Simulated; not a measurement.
# NiPt: lattice vibrations and screening

Computed with an electronic-structure code (DFT PBE, scalar-relativistic, plane waves, PAW, unless a step's input says otherwise).

**1. The system as given**

The structure is tetragonal, space group P4/mmm (No. 123). Conventional cell: a = 2.719 Å, b = 2.719 Å, c = 3.630 Å, α = 90.00°, β = 90.00°, γ = 90.00°. Around Ni (site symmetry 4/mmm) lie 8 Pt at 2.64 Å and 4 Ni at 2.72 Å. Pt (site symmetry 4/mmm) is surrounded by 8 Ni at 2.64 Å and 4 Pt at 2.72 Å.

Coordinates:

```
CELL_PARAMETERS angstrom
2.71885 0.00000 0.00000
0.00000 2.71885 0.00000
0.00000 0.00000 3.62997
ATOMIC_POSITIONS crystal
Ni 0.50000 0.50000 0.50000
Pt 0.00000 0.00000 0.00000
```

It goes back to a database entry, which need not be the stable form.

It is the result of an earlier relaxation at this level (volume 13.42 Å³/atom; gap on the mesh: none (metal), site moments up to 0.8 μB).

**2. Relaxing to 0.001 eV/Å, with the smearing for a metal**

Response runs need a geometry at rest under their own mesh and occupations; hence this stricter relaxation.

Contents of input.yaml:

```yaml
crystal:
  lattice:
    - [2.7188540096, 0.0, 0.0]
    - [0.0, 2.7188540096, 0.0]
    - [0.0, 0.0, 3.6299715353]
  atoms:
    - { symbol: Ni, position: [0.5, 0.5, 0.5], spin: 0.84 }
    - { symbol: Pt, position: [0.0, 0.0, 0.0], spin: 0.39 }
basis:
  ecutwfc: 420
kpoints:
  mp_grid: { grid: [16, 16, 12] }
hamiltonian:
  xc: pbe
scf:
  occupations: { method: gaussian, width: 0.2 }
output:
  forces: true
  stress: true
  eigenvalues: true
  populations: true
magnetization:
  spin_polarized: true
relax:
  adjacent_minimum: "off"
  f_tol: 0.001
  max_steps: 60
  cell: { stress_tol: 0.01 }
```

On the command line:

```
$ dft run input.yaml --threads 1 --pin off --max-ram 2560MiB --backend cpu --events-out ev --progress --plain --runs-dir out
```

Q: Estimate wall time and peak memory on 1 thread of Intel Xeon Platinum 8375C at 2.90GHz (Ice Lake), shared host.

About 2 min, with a peak of 0.66 GiB.
